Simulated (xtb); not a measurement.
# B2NH4F (SMILES BNBF), step by step

We compute a geometry optimisation (GFN0-xTB), then the harmonic vibrations of B2NH4F. 

Program for the calculation: xtb 6.7.1.

7 further runs of the same task are left out: 2 that didn't finish, 5 set aside as unsound or not needed.

### Step 1. The molecule

B2NH4F: 8 atoms, total charge 0, spin state singlet. As SMILES, `BNBF`. The coordinates come from a GFN2-xTB relaxation. This is one conformer, not always the lowest. The run starts from this shape.

Bond lengths: B1–N2 1.412 Å, N2–B3 1.414 Å, B3–F4 1.321 Å, B1–H5 1.167 Å, B1–H6 1.171 Å, N2–H7 1.010 Å, B3–H8 1.173 Å. Angles: B1–N2–B3 128.3°, N2–B3–F4 119.4°, B1–N2–H7 116.5°, B3–N2–H7 115.1°, N2–B1–H5 119.0°, N2–B1–H6 118.7°, N2–B3–H8 123.0°, F4–B3–H8 117.5°, H5–B1–H6 122.3°.

### Step 2. A geometry optimisation at GFN0-xTB (run 1)

xcontrol

```
$chrg 0
$spin 0
$end
```

mol.xyz

```xyz
8
start
B     -0.08508     1.19854    -0.46523
N      0.06757     0.14203     0.45901
B      0.04814    -1.24988     0.21126
F     -0.12698    -1.68763    -1.02315
H     -0.25048     0.94449    -1.59173
H     -0.04118     2.30036    -0.07239
H      0.20795     0.40366     1.42464
H      0.18006    -2.05157     1.05759
```

Run with:

```console
$ xtb mol.xyz --opt vtight --gfn 0 --input xcontrol --norestart --pop | tee xtb.out
```

What it wrote:

```text
* xtb version 6.7.1
[...]
          :  # basis functions                  24          :
[...]
          :  # electrons                        22          :
[...]
 Zeroth order Hamiltonian       ...        0 min,  0.000 sec ( 16.037%)
[...]
   *** GEOMETRY OPTIMIZATION CONVERGED AFTER 10 ITERATIONS ***
[...]
         ::                     SUMMARY                     ::
         :::::::::::::::::::::::::::::::::::::::::::::::::::::
         :: total energy             -11.820498618643 Eh    ::
         :: gradient norm              0.000023918714 Eh/a0 ::
         :: HOMO-LUMO gap              5.135727495299 eV    ::
         ::.................................................::
         :: H0 energy                -11.854918001751 Eh    ::
         :: repulsion energy           0.127017398513 Eh    ::
         :: electrostat energy        -0.061213996292 Eh    ::
         :: -> Gsolv                   0.000000000000 Eh    ::
         ::    -> Gsasa                0.000000000000 Eh    ::
         ::    -> Gshift               0.000000000000 Eh    ::
         :: dispersion energy         -0.001295534699 Eh    ::
         :: short-range corr.         -0.030088484413 Eh    ::
         :: add. restraining           0.000000000000 Eh    ::
         :: total charge               0.000000000000 e     ::
         :::::::::::::::::::::::::::::::::::::::::::::::::::::
[...]
        11        2.0000           -0.4374884             -11.9047 (HOMO)
        12                         -0.2487539              -6.7689 (LUMO)
[...]
     #   Z          covCN         q      C6AA      α(0)
     1   5          2.719     0.020    36.122     9.816
     2   7          2.540    -0.675    36.855     9.087
     3   5          2.508     0.169    33.739     9.754
     4   9          0.722    -0.199    11.279     3.870
     5   1          0.935     0.146     1.419     1.862
     6   1          0.936     0.105     1.740     2.062
     7   1          0.861     0.328     0.636     1.249
     8   1          0.939     0.106     1.728     2.055
[...]
     #   Z sym  total        # sym  WBO       # sym  WBO       # sym  WBO
 ---------------------------------------------------------------------------
     1   5      2.951 --     2      1.104     6      0.899     5      0.899
     2   7      3.137 --     1      1.104     3      1.064     7      0.956
     3   5      2.933 --     2      1.064     4      0.923     8      0.903
     4   9      0.975 --     3      0.923
     5   1      0.902 --     1      0.899
     6   1      0.897 --     1      0.899
     7   1      0.971 --     2      0.956
     8   1      0.922 --     3      0.903
 ---------------------------------------------------------------------------
[...]
          | TOTAL ENERGY              -11.820498618643 Eh   |
          | GRADIENT NORM               0.000023918714 Eh/α |
          | HOMO-LUMO GAP               5.135727495299 eV   |
           -------------------------------------------------
[...]
```

Standard error:

```text
normal termination of xtb
```

Wall time 0.03 s (1 thread of Arm Neoverse V1, shared host).

Steps, from the record of the run:

```csv
step,energy from the first frame kept (eV)
0,0.0000
1,-0.0264
2,-0.0323
3,-0.0331
4,-0.0337
5,-0.0336
6,-0.0338
7,-0.0338
8,-0.0338
9,-0.0338
```

After the run. Bond lengths: B1–N2 1.416 Å, N2–B3 1.418 Å, B3–F4 1.351 Å, B1–H5 1.181 Å, B1–H6 1.180 Å, N2–H7 1.003 Å, B3–H8 1.171 Å. Angles: B1–N2–B3 125.0°, N2–B3–F4 117.5°, B1–N2–H7 117.8°, B3–N2–H7 117.2°, N2–B1–H5 120.2°, N2–B1–H6 119.2°, N2–B3–H8 123.4°, F4–B3–H8 119.2°, H5–B1–H6 120.6°.

### Step 3. The harmonic vibrations at GFN0-xTB (run 2)

.CHRG

```
0
```

.UHF

```
0
```

input.inp

```
$thermo
   sthr=1
$end
```

geom.xyz

```xyz
8
B2FH4N
B     -0.083460     1.171522    -0.459459
N      0.072910     0.145267     0.503977
B      0.049304    -1.244134     0.222902
F     -0.136461    -1.616520    -1.062057
H     -0.248649     0.898672    -1.596405
H     -0.046428     2.297875    -0.110910
H      0.211105     0.416940     1.459066
H      0.181679    -2.069622     1.042887
```

Run with:

```console
$ xtb geom.xyz --hess -I input.inp --gfn 0 --norestart --pop > xtb.out
```

What it wrote, cut to the lines that bear on the results:

```text
* xtb version 6.7.1
[...]
          :  # basis functions                  24          :
[...]
          :  # electrons                        22          :
[...]
 Zeroth order Hamiltonian       ...        0 min,  0.000 sec ( 16.418%)
[...]
         ::                     SUMMARY                     ::
         :::::::::::::::::::::::::::::::::::::::::::::::::::::
         :: total energy             -11.820498618644 Eh    ::
         :: gradient norm              0.000024040544 Eh/a0 ::
         :: HOMO-LUMO gap              5.135726775883 eV    ::
         ::.................................................::
         :: H0 energy                -11.854918009482 Eh    ::
         :: repulsion energy           0.127017438142 Eh    ::
         :: electrostat energy        -0.061214004738 Eh    ::
         :: -> Gsolv                   0.000000000000 Eh    ::
         ::    -> Gsasa                0.000000000000 Eh    ::
         ::    -> Gshift               0.000000000000 Eh    ::
         :: dispersion energy         -0.001295534672 Eh    ::
         :: short-range corr.         -0.030088507893 Eh    ::
         :: add. restraining           0.000000000000 Eh    ::
         :: total charge               0.000000000000 e     ::
         :::::::::::::::::::::::::::::::::::::::::::::::::::::
[...]
        11        2.0000           -0.4374884             -11.9047 (HOMO)
        12                         -0.2487540              -6.7689 (LUMO)
[...]
 projected vibrational frequencies (cm⁻¹)
eigval :       -0.00    -0.00    -0.00     0.00     0.00     0.00
eigval :      190.31   204.51   267.47   503.94   645.02   717.13
eigval :      796.76   850.16   924.19  1014.63  1090.39  1224.91
eigval :     1241.40  1316.75  2315.25  2357.43  2391.02  3500.93
 reduced masses (amu)
    1:      9.25    2:      5.33    3:      3.13    4:      5.11    5:      4.70    6:      5.48
    7:      1.84    8:      4.12    9:      1.27   10:      3.52   11:      1.29   12:      1.36
   13:      1.35   14:      1.58   15:      1.63   16:      1.74   17:      1.76   18:      1.24
[...]
          | TOTAL ENERGY              -11.820498618644 Eh   |
          | TOTAL ENTHALPY            -11.765271600655 Eh   |
          | TOTAL FREE ENERGY         -11.798546969853 Eh   |
          | GRADIENT NORM               0.000024040544 Eh/α |
[...]
```

Standard error:

```text
normal termination of xtb
```

Wall time 0.058 s (1 thread of Arm Neoverse V1, shared host).

### Step 4. Outcome

```
                                       quantity         value
       run 1, GFN0-xTB: total energy at the end  -11.82050 Eh
                 run 1, GFN0-xTB: dipole moment        2.71 D
                   run 1, GFN0-xTB: HOMO energy     -11.90 eV
                   run 1, GFN0-xTB: LUMO energy      -6.77 eV
                 run 1, GFN0-xTB: HOMO–LUMO gap       5.14 eV
             run 1, GFN0-xTB: dispersion energy  -3.40 kJ/mol
run 1, GFN0-xTB: mean polarisability (D4 model)    39.8 bohr³
    run 2, GFN0-xTB: lowest harmonic wavenumber      190 cm⁻¹
   run 2, GFN0-xTB: highest harmonic wavenumber     3501 cm⁻¹
             run 2, GFN0-xTB: zero-point energy  128.9 kJ/mol
```

What this shows: The optimisation (run 1, GFN0-xTB) took 10 steps and changed the energy by -0.034 eV. All 18 modes (run 2, GFN0-xTB) are real, so the shape is a minimum at this level.
